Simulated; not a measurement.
# Si2Sn: a trial structure relaxed, part 3 of 3

Where does this trial cell of Si2Sn go when cell and atoms are let free, and does the end survive a random kick?

DFT PBE, scalar-relativistic, plane waves, PAW.

### Step 7. Random kick, then relaxation

Atoms are moved at random (σ = 0.1 Å a coordinate) and the cell is strained at random (σ = 1.5 % a component).

input.yaml

```yaml
crystal:
  lattice:
    - [-2.0009635846, -3.5070839528, 0.0458682259]
    - [2.0483727603, 1.0746837189, 5.2110646959]
    - [-5.9733043368, 3.490002227, -0.1286529351]
  atoms:
    - { symbol: Si, position: [0.6566175591, 0.2869732235, 0.2166344611] }
    - { symbol: Si, position: [0.1625840968, 0.2523262496, 0.7029545226] }
    - { symbol: Si, position: [0.8390932879, 0.7526257811, 0.2848416251] }
    - { symbol: Si, position: [0.3448710932, 0.7306083708, 0.8034710688] }
    - { symbol: Sn, position: [0.5146758271, 1.0234630167, 0.5009396786] }
    - { symbol: Sn, position: [-0.0178418642, -0.0459966417, -0.0088413562] }
basis:
  ecutwfc: 420
kpoints:
  mp_grid: { grid: [6, 6, 4] }
hamiltonian:
  xc: pbe
scf:
  occupations: { method: gaussian, width: 0.2 }
  lower_state_search: "off"
output:
  forces: true
  stress: true
  eigenvalues: true
relax:
  adjacent_minimum: "off"
  f_tol: 0.025
  max_steps: 60
  cell: { stress_tol: 0.25 }
```

Run with:

```sh
$ dft run input.yaml --threads 1 --pin off --max-ram 2560MiB --backend cpu --events-out ev --progress --plain --runs-dir out
```

What it wrote:

```text
Warning: RAYON_NUM_THREADS=1 ignored (pool sized by the plan → 1); use --threads N
Engine: dft, aarch64-unknown-linux-gnu
Pseudopotentials: kind: paw
Pseudopotential: Si, paw, valence charge 4, recommended cutoff 420 eV (normal), Si.paw
Pseudopotential: Sn, paw, valence charge 14, recommended cutoff 420 eV (normal), Sn.paw
Functional definition: PBE
  parameter kappa = 0.804
  parameter beta = 0.06672455060314922
  exchange = pbe_x(kappa = kappa, mu = beta*pi^2/3)
  correlation = pbe_c(beta = beta)
Crystal: 6 atoms, lattice volume = 145.532 Å³
Basis set: ecut = 420 eV, 2855 PW (Γ), exchange–correlation on 54×80×96 points (8 copies of the dense FFT grid, shifted against one another)
Bands: 28, of which v1, the nominal top of the filled ones, is band 22 counted from 1 (21 counted from 0)
Symmetry: 1 space group operations
Space group: P1 (ITA 1), of the structure as read, at distance tolerance 5.3e-5 Å
k-points: 76 of 144 (time reversal used)
Non-local potential: Si, projectors of the file, l = 0: 2, l = 1: 2, l = 2: 2
Non-local potential: Sn, projectors of the file, l = 0: 2, l = 1: 2, l = 2: 2, l = 3: 2
PAW form: soft (Blöchl's): semilocal exchange-correlation on the pseudo side does not see the compensation charge
PAW one-centre angular grid: Si, 110 points (default); XC on 64 Gauss nodes
PAW one-centre angular grid: Sn, 590 points (default); XC on 64 Gauss nodes
Initial density: superposition of atomic densities (neutral atoms: chi_scale 0, normalization atom), corrected by the library's trained network
Initial wavefunctions: pseudopotential atomic-orbital guess
Functional: x = pbe(κ = 0.804, μ = 0.2195149727645171), c = pbe(β = 0.06672455060314922)
SCF iter   1: F=—  HF=-14587.508168 eV  |F-HF|=—  |Δ(HF+E_count)|=         —  Δρ=1.85e-3  dr2=7.11e-3  ethr=1.77e-3  ⟨swp⟩=6.9  Hψ=10582  notcnv=0
preconditioner: auto → Kerker (q_TF=auto, 2.235 Å⁻¹)  [metal: Δε(μ)=0.004 eV  Ē_g=6.890 eV  σ=0.200 eV  W_gap=0.01  n_scr=24 (ndim 8)  ℏωp=15.1 eV  f_vac=0.000  D(μ)=3.33/eV (n_scr^D=24)]
SCF iter   2: F=—  HF=-14587.507410 eV  |F-HF|=—  |Δ(HF+E_count)|=   7.58e-4  Δρ=1.13e-3  dr2=2.48e-3  ethr=1.62e-5  ⟨swp⟩=2.0  Hψ=4393  notcnv=0
SCF iter   3: F=—  HF=-14587.507298 eV  |F-HF|=—  |Δ(HF+E_count)|=   1.12e-4  Δρ=4.57e-4  dr2=5.47e-4  ethr=5.64e-6  ⟨swp⟩=2.9  Hψ=3960  notcnv=0
SCF iter   4: F=—  HF=-14587.507310 eV  |F-HF|=—  |Δ(HF+E_count)|=   1.20e-5  Δρ=2.24e-4  dr2=7.12e-5  ethr=1.24e-6  ⟨swp⟩=2.0  Hψ=2728  notcnv=0
SCF iter   5: F=—  HF=-14587.507279 eV  |F-HF|=—  |Δ(HF+E_count)|=   3.17e-5  Δρ=4.06e-5  dr2=3.69e-6  ethr=1.62e-7  ⟨swp⟩=2.0  Hψ=3738  notcnv=0
SCF iter   6: F=—  HF=-14587.507280 eV  |F-HF|=—  |Δ(HF+E_count)|=   1.52e-6  Δρ=2.61e-5  dr2=8.38e-7  ethr=8.39e-9  ⟨swp⟩=2.1  Hψ=2737  notcnv=0
SCF iter   7: F=—  HF=-14587.507280 eV  |F-HF|=—  |Δ(HF+E_count)|=   1.76e-7  Δρ=9.34e-6  dr2=1.20e-7  ethr=1.90e-9  ⟨swp⟩=2.6  Hψ=3769  notcnv=0
SCF iter   8: F=-14587.507280 eV  HF=-14587.507280 eV  |F-HF|=2.00e-11  |Δ(HF+E_count)|=   2.53e-8  Δρ=1.34e-6  dr2=4.38e-9  ethr=2.27e-10  ⟨swp⟩=8.1  Hψ=10089  notcnv=0
SCF 1 converged in 8 iterations: F = -14587.507280 eV  dr2 = 4.38e-9
relax step   1: F+E_penalty+E_count = -14587.50727992 eV  Δ(F+E_penalty+E_count) = +0.000e0 eV  max|allowed force component| = 1.733e0 eV/Å  Δτ_max = 0.0000 Å  P = +3.237 GPa  Ω = 145.532 Å³  (8 SCF iters, dr2 threshold 1.00e-7 eV, accepted)
Crystal: 6 atoms, lattice volume = 148.598 Å³
Basis set: ecut = 420 eV, 2917 PW (Γ), exchange–correlation on 54×80×96 points (8 copies of the dense FFT grid, shifted against one another)
Initial density: handed on by an earlier stage of this run
Initial wavefunctions: those handed on with the density
iter 1 solved again at ethr=3.27e-4 eV; its pass at ethr=3.10e-3 eV (dr2=1.44e-1 eV) is discarded
SCF iter   1: F=—  HF=-14588.251249 eV  |F-HF|=—  |Δ(HF+E_count)|=         —  Δρ=9.41e-3  dr2=1.44e-1  ethr=3.27e-4  ⟨swp⟩=1.0  Hψ=14349  notcnv=0
preconditioner: auto → Kerker (q_TF=auto, 2.227 Å⁻¹)  [metal: Δε(μ)=0.016 eV  Ē_g=6.794 eV  σ=0.200 eV  W_gap=0.05  n_scr=24 (ndim 8)  ℏωp=14.9 eV  f_vac=0.000  D(μ)=3.37/eV (n_scr^D=24)]
SCF iter   2: F=—  HF=-14588.230063 eV  |F-HF|=—  |Δ(HF+E_count)|=   2.12e-2  Δρ=5.38e-3  dr2=4.71e-2  ethr=3.27e-4  ⟨swp⟩=1.0  Hψ=2128  notcnv=0
SCF iter   3: F=—  HF=-14588.223298 eV  |F-HF|=—  |Δ(HF+E_count)|=   6.76e-3  Δρ=6.97e-4  dr2=8.58e-4  ethr=1.07e-4  ⟨swp⟩=2.3  Hψ=2920  notcnv=0
SCF iter   4: F=—  HF=-14588.223451 eV  |F-HF|=—  |Δ(HF+E_count)|=   1.53e-4  Δρ=2.28e-4  dr2=1.20e-4  ethr=1.95e-6  ⟨swp⟩=2.7  Hψ=4020  notcnv=0
SCF iter   5: F=—  HF=-14588.223474 eV  |F-HF|=—  |Δ(HF+E_count)|=   2.31e-5  Δρ=7.12e-5  dr2=2.19e-5  ethr=2.72e-7  ⟨swp⟩=2.4  Hψ=3834  notcnv=0
SCF iter   6: F=—  HF=-14588.223478 eV  |F-HF|=—  |Δ(HF+E_count)|=   4.25e-6  Δρ=2.74e-5  dr2=2.94e-6  ethr=4.97e-8  ⟨swp⟩=2.5  Hψ=2923  notcnv=0
SCF iter   7: F=-14588.223480 eV  HF=-14588.223480 eV  |F-HF|=3.18e-8  |Δ(HF+E_count)|=   1.14e-6  Δρ=7.46e-6  dr2=1.60e-7  ethr=1.36e-9  ⟨swp⟩=7.7  Hψ=11059  notcnv=0
SCF 2 converged in 7 iterations: F = -14588.223480 eV  dr2 = 1.60e-7
relax step   2: F+E_penalty+E_count = -14588.22347957 eV  Δ(F+E_penalty+E_count) = -7.162e-1 eV  max|allowed force component| = 5.336e-1 eV/Å  Δτ_max = 0.1913 Å  P = -0.160 GPa  Ω = 148.598 Å³  energy of the carried Pulay correction = -6.042e-4 eV  (7 SCF iters, dr2 threshold 6.00e-7 eV, accepted)
Crystal: 6 atoms, lattice volume = 148.133 Å³
Basis set: ecut = 420 eV, 2909 PW (Γ), exchange–correlation on 54×80×96 points (8 copies of the dense FFT grid, shifted against one another)
iter 1 solved again at ethr=1.10e-4 eV; its pass at ethr=3.10e-3 eV (dr2=4.83e-2 eV) is discarded
SCF iter   1: F=—  HF=-14588.294481 eV  |F-HF|=—  |Δ(HF+E_count)|=         —  Δρ=5.26e-3  dr2=4.97e-2  ethr=1.10e-4  ⟨swp⟩=1.4  Hψ=12940  notcnv=0
preconditioner: auto → Kerker (q_TF=auto, 2.229 Å⁻¹)  [metal: Δε(μ)=0.035 eV  Ē_g=6.849 eV  σ=0.200 eV  W_gap=0.10  n_scr=24 (ndim 8)  ℏωp=14.9 eV  f_vac=0.000  D(μ)=3.49/eV (n_scr^D=24)]
SCF iter   2: F=—  HF=-14588.286897 eV  |F-HF|=—  |Δ(HF+E_count)|=   7.58e-3  Δρ=2.86e-3  dr2=1.37e-2  ethr=1.10e-4  ⟨swp⟩=1.0  Hψ=2128  notcnv=0
SCF iter   3: F=—  HF=-14588.284797 eV  |F-HF|=—  |Δ(HF+E_count)|=   2.10e-3  Δρ=4.05e-4  dr2=2.78e-4  ethr=3.11e-5  ⟨swp⟩=2.1  Hψ=2705  notcnv=0
SCF iter   4: F=—  HF=-14588.284860 eV  |F-HF|=—  |Δ(HF+E_count)|=   6.32e-5  Δρ=1.37e-4  dr2=3.98e-5  ethr=6.33e-7  ⟨swp⟩=2.5  Hψ=3733  notcnv=0
SCF iter   5: F=—  HF=-14588.284873 eV  |F-HF|=—  |Δ(HF+E_count)|=   1.29e-5  Δρ=4.63e-5  dr2=5.88e-6  ethr=9.05e-8  ⟨swp⟩=2.0  Hψ=3733  notcnv=0
SCF iter   6: F=-14588.284877 eV  HF=-14588.284876 eV  |F-HF|=3.46e-7  |Δ(HF+E_count)|=   3.18e-6  Δρ=1.44e-5  dr2=5.69e-7  ethr=1.36e-9  ⟨swp⟩=5.6  Hψ=11618  notcnv=0
SCF 3 converged in 6 iterations: F = -14588.284877 eV  dr2 = 5.69e-7
relax step   3: F+E_penalty+E_count = -14588.28487665 eV  Δ(F+E_penalty+E_count) = -6.140e-2 eV  max|allowed force component| = 8.089e-2 eV/Å  Δτ_max = 0.1122 Å  P = +0.536 GPa  Ω = 148.133 Å³  energy of the carried Pulay correction = -5.134e-4 eV  (6 SCF iters, dr2 threshold 6.00e-7 eV, accepted)
Crystal: 6 atoms, lattice volume = 149.482 Å³
Basis set: ecut = 420 eV, 2949 PW (Γ), exchange–correlation on 54×80×96 points (8 copies of the dense FFT grid, shifted against one another)
iter 1 solved again at ethr=2.95e-6 eV; its pass at ethr=3.10e-3 eV (dr2=1.30e-3 eV) is discarded
SCF iter   1: F=—  HF=-14588.289029 eV  |F-HF|=—  |Δ(HF+E_count)|=         —  Δρ=9.48e-4  dr2=1.26e-3  ethr=2.95e-6  ⟨swp⟩=2.5  Hψ=13934  notcnv=0
preconditioner: auto → Kerker (q_TF=auto, 2.225 Å⁻¹)  [metal: Δε(μ)=0.004 eV  Ē_g=6.806 eV  σ=0.200 eV  W_gap=0.01  n_scr=24 (ndim 8)  ℏωp=14.9 eV  f_vac=0.000  D(μ)=3.52/eV (n_scr^D=24)]
SCF iter   2: F=—  HF=-14588.288902 eV  |F-HF|=—  |Δ(HF+E_count)|=   1.27e-4  Δρ=5.59e-4  dr2=4.89e-4  ethr=2.87e-6  ⟨swp⟩=1.0  Hψ=2128  notcnv=0
SCF iter   3: F=—  HF=-14588.288862 eV  |F-HF|=—  |Δ(HF+E_count)|=   4.00e-5  Δρ=8.64e-5  dr2=2.42e-5  ethr=1.11e-6  ⟨swp⟩=2.0  Hψ=3053  notcnv=0
SCF iter   4: F=—  HF=-14588.288866 eV  |F-HF|=—  |Δ(HF+E_count)|=   3.69e-6  Δρ=3.24e-5  dr2=3.34e-6  ethr=5.50e-8  ⟨swp⟩=2.6  Hψ=3140  notcnv=0
SCF iter   5: F=-14588.288867 eV  HF=-14588.288867 eV  |F-HF|=1.87e-7  |Δ(HF+E_count)|=   1.70e-6  Δρ=1.26e-5  dr2=3.97e-7  ethr=1.36e-9  ⟨swp⟩=7.2  Hψ=10970  notcnv=0
SCF 4 converged in 5 iterations: F = -14588.288867 eV  dr2 = 3.97e-7
relax step   4: F+E_penalty+E_count = -14588.28886746 eV  Δ(F+E_penalty+E_count) = -3.991e-3 eV  max|allowed force component| = 1.465e-2 eV/Å  Δτ_max = 0.0196 Å  P = -0.111 GPa  Ω = 149.482 Å³  energy of the carried Pulay correction = -7.760e-4 eV  (5 SCF iters, dr2 threshold 6.00e-7 eV, accepted)
Basis set: ecut = 420 eV, 2949 PW (Γ), exchange–correlation on 60×80×96 points (8 copies of the dense FFT grid, shifted against one another)
Initial wavefunctions: pseudopotential atomic-orbital guess (no wavefunctions were taken with the density)
iter 1 solved again at ethr=9.30e-7 eV; its pass at ethr=3.10e-3 eV (dr2=4.09e-4 eV) is discarded
SCF iter   1: F=—  HF=-14588.289716 eV  |F-HF|=—  |Δ(HF+E_count)|=         —  Δρ=3.29e-5  dr2=5.63e-7  ethr=9.30e-7  ⟨swp⟩=3.1  Hψ=15635  notcnv=0
eigensolver tolerance schedule: the retry pair's looser diagonalisation over-reported the residual by 726.14 of it (diagonalisation noise at 0.28 of the residual, at the tolerance the schedule requests for it); recorded, not acted on — ethr = c·dr2/N_el stays at c = 1.0e-1
preconditioner: auto → Kerker (q_TF=auto, 2.225 Å⁻¹)  [metal: Δε(μ)=0.004 eV  Ē_g=6.807 eV  σ=0.200 eV  W_gap=0.01  n_scr=24 (ndim 8)  ℏωp=14.9 eV  f_vac=0.000  D(μ)=3.51/eV (n_scr^D=24)]
SCF iter   2: F=—  HF=-14588.289723 eV  |F-HF|=—  |Δ(HF+E_count)|=   7.54e-6  Δρ=1.80e-5  dr2=2.44e-7  ethr=1.28e-9  ⟨swp⟩=2.9  Hψ=4066  notcnv=0
SCF iter   3: F=—  HF=-14588.289724 eV  |F-HF|=—  |Δ(HF+E_count)|=   7.62e-7  Δρ=4.39e-6  dr2=5.87e-8  ethr=5.54e-10  ⟨swp⟩=2.0  Hψ=3054  notcnv=0
SCF iter   4: F=—  HF=-14588.289724 eV  |F-HF|=—  |Δ(HF+E_count)|=   4.36e-8  Δρ=1.92e-6  dr2=8.92e-9  ethr=1.34e-10  ⟨swp⟩=2.0  Hψ=3037  notcnv=0
SCF iter   5: F=-14588.289724 eV  HF=-14588.289724 eV  |F-HF|=1.24e-10  |Δ(HF+E_count)|=   9.04e-9  Δρ=3.16e-7  dr2=2.82e-10  ethr=3.41e-12  ⟨swp⟩=3.8  Hψ=9137  notcnv=0
SCF 5 converged in 5 iterations: F = -14588.289724 eV  dr2 = 2.82e-10
relax step   5: F+E_penalty+E_count = -14588.28972414 eV  Δ(F+E_penalty+E_count) = -8.567e-4 eV  max|allowed force component| = 1.489e-2 eV/Å  Δτ_max = 0.0000 Å  P = -0.111 GPa  Ω = 149.482 Å³  stress off target by 2.09e-1 GPa  SCF on the basis re-selected at this cell (its energy is not comparable with the rows above)  (5 SCF iters)
basis re-selected at this cell: Δ(F+E_penalty+E_count) = -8.567e-4 eV, ΔP = -0.000 GPa vs the last step (what re-selecting the basis moved, of the pressure what is left beyond the Pulay correction that the steps carried, after the strain that the cell walked since its last selection, with what the two solves' SCF thresholds leave and, on support functions, any second-order correction that the steps lacked; it is no measure of the basis error at this ecutwfc). The dense FFT grid was sized anew with the basis: this SCF ran on 30×40×48 points, the steps before it on 27×40×48, so part of this shift can come from that change (see relax.cell in the input reference). This SCF's stress stands 2.09e-1 GPa from its target on what of the cell is left free (relax.cell.stress_tol is 2.50e-1 GPa) and its largest allowed force component is 1.49e-2 eV/Å (relax.f_tol is 2.50e-2 eV/Å): within both
SCF converged after 5 iterations
Free energy (F): -14588.289724 eV
Harris-Foulkes:  -14588.289724 eV  (|F-HF|=1.24e-10)
Internal energy: -14588.219607 eV  (E = F + TS)
E sigma→0 (E₀):  -14588.254666 eV
Entropy (-TS):   -0.070117 eV (-11.686 meV/atom)
Fermi energy:    6.753665 eV
--- Per-component energies (eV) ---
  E_band       = -237.819077
  E_kinetic    = 526.666857
  E_local      = -2714.308166  (includes V_loc(G=0)·N_el)
  E_nonlocal   = 41.159835
  E_hartree    = 1504.164487
  E_xc         = -980.732888
  E_vxc        = -372.559830  (∫ρ·V_xc dr)
  E_paw        = -10327.138899  (= ΣΔE_a)
  E_vpaw       = -727.107428  (= ΣTr[D̂ρ^β])
  E_aug_tail   = 0.000027  (compensation charges beyond the density's cutoff)
  E_ewald      = -2638.030860
  E_smearing   = -0.070117  (= −TS)
  E_closure    = -0.000000  (closes the sum)
  Σ components = -14588.289724   (vs F -14588.289724, Δ=0.00e0)
--- Forces (eV/Å), atoms counted from 1 ---
  atom   1  Si    -0.00071471    -0.00186047    -0.01385549
  atom   2  Si     0.00127170    -0.00014710    -0.01488758
  atom   3  Si    -0.00002508     0.00033743     0.01322466
  atom   4  Si    -0.00084411     0.00196877     0.01425936
  atom   5  Sn    -0.00012614     0.00238687     0.00008124
  atom   6  Sn     0.00043843    -0.00268548     0.00117689
  max |Σ_I F_I| component: 9.19e-7 eV/Å
--- Stress (GPa, compression-positive) ---
       -0.051040       0.010052      -0.049903
        0.010052      -0.107337       0.039692
       -0.049903       0.039692      -0.175279
  P = ⅓ Tr σ = -0.1112 GPa (-1.112 kbar)
--- Band table (eV; the first three rows and the last of 76) ---
  k-point 0: bands = ["-14.5119", "-14.4959", "-14.4953", "-14.4835", "-14.4554", "-14.4542", "-14.4461", "-14.4458", "-14.4344", "-14.4329", "-4.4320", "-2.0543", "-1.3100", "0.7767", "1.1114", "2.6810", "2.7203", "5.0261", "5.3361", "6.2572", "6.4856", "6.6819", "6.7511", "8.5272", "8.5542", "8.9663", "10.0237", "10.0370"]
  k-point 1: bands = ["-14.5093", "-14.4975", "-14.4934", "-14.4846", "-14.4541", "-14.4516", "-14.4473", "-14.4447", "-14.4374", "-14.4355", "-4.2530", "-2.8765", "-0.4441", "0.5826", "1.4642", "2.4472", "2.9377", "5.1649", "5.3221", "5.5546", "6.0174", "6.9021", "7.0498", "7.5355", "8.0551", "8.8553", "9.8847", "10.2535"]
  k-point 2: bands = ["-14.5032", "-14.5031", "-14.4883", "-14.4882", "-14.4510", "-14.4509", "-14.4445", "-14.4445", "-14.4409", "-14.4408", "-3.7230", "-3.7227", "0.2795", "0.2797", "2.0312", "2.0317", "3.7161", "3.7162", "5.5427", "5.5436", "6.3537", "6.3555", "7.3732", "7.3747", "7.8670", "7.8675", "10.2686", "10.2717"]
  k-point 75: bands = ["-14.5121", "-14.5116", "-14.4837", "-14.4837", "-14.4567", "-14.4557", "-14.4342", "-14.4339", "-14.4333", "-14.4326", "-2.1213", "-2.0064", "-1.3521", "-0.4463", "0.0463", "2.7340", "2.7605", "2.9654", "4.5224", "5.1453", "5.2266", "6.5021", "6.7130", "6.9122", "8.7906", "9.3607", "9.6189", "9.9228"]
--- Relaxed structure (4 steps of the walk, 4 accepted, 1 SCFs on fresh bases) ---
  F+E_penalty+E_count = -14588.28972414 eV   max|allowed force component| = 1.489e-2 eV/Å   (the final SCF, on the basis selected at the relaxed cell)
  cell:  # Å, volume = 149.4819 Å³
    - [-2.0570202727129616, -3.575676354085182, 0.011400115512526135]
    - [2.0845827659785128, 1.1582974227075482, 5.15742186641518]
    - [-6.088213056753352, 3.5277765313611007, -0.07545835507431416]
  atoms:
    - { symbol: Si, position: [0.6362993984770446, 0.2751298023260071, 0.21355292808668822] }
    - { symbol: Si, position: [0.13748672092080957, 0.27514847978067847, 0.7138019925993159] }
    - { symbol: Si, position: [0.86359087969833, 0.7248954407620943, 0.2864586503087166] }
    - { symbol: Si, position: [0.36265456289911124, 0.7248834375118426, 0.7861890335340692] }
    - { symbol: Sn, position: [0.5007467517359746, 1.000204974370389, 0.4999720898010179] }
    - { symbol: Sn, position: [-0.0007783138312702153, -0.0002621347510122066, 2.530567019161616e-5] }
```

Wall time 3.1 min (1 thread of Arm Neoverse V1, shared host); peak memory 0.52 GiB.

The steps of the relaxation:

```csv
step,E - E(step 1) (eV/cell),largest force component (eV/Å),pressure (GPa),volume (Å³)
1,0.0000,1.7326,3.24,145.53
2,-0.7162,0.5336,-0.16,148.60
3,-0.7776,0.0809,0.54,148.13
4,-0.7816,0.0147,-0.11,149.48
5,-0.7824,0.0149,-0.11,149.48
```

Step 1 is the start. Step 5 repeats the geometry before it on a plane-wave basis chosen anew for that cell, so its energy need not be comparable with the rows above.

|  | before | after | change |
| --- | --- | --- | --- |
| a (Å) | 4.038 | 4.125 | +2.2 % |
| b (Å) | 5.701 | 5.682 | -0.3 % |
| c (Å) | 6.919 | 7.037 | +1.7 % |
| α (°) | 103.42 | 103.00 | -0.4 % |
| β (°) | 90.60 | 90.18 | -0.5 % |
| γ (°) | 109.35 | 110.92 | +1.4 % |
| volume (Å³/atom) | 24.26 | 24.91 | +2.7 % |
| shortest distance (Å) | 2.435 | 2.317 | -4.8 % |
| space group (0.01 Å) | P1 | P-1 | changed |

Change from the reference: -0.3 meV/atom, +0.3 % in volume. At a tolerance of 0.1 Å, which suits this loose relaxation, its space group is C2/m.

### Step 8. Outcome

What follows sums up all 3 parts. Changes of volume or cell count from the first structure of part 1.

```
                              quantity                                                                        value
symmetry at the end (tolerance 0.05 Å)                                                   space group R-3m (No. 166)
                     conventional cell  a = 4.082 Å, b = 4.082 Å, c = 15.485 Å, α = 90.00°, β = 90.00°, γ = 120.00°
                                volume                                                                24.83 Å³/atom
     energy over the elements, grey Sn                                                                +0.57 eV/atom
                       gap on the mesh                                                                 none (metal)
```

The space group R-3m (No. 166) is kept, and the volume per atom grows by 22.5 % from the first guess. The formation energy is positive, so the separate elements lie lower. The kick test gives no clear verdict at this accuracy.
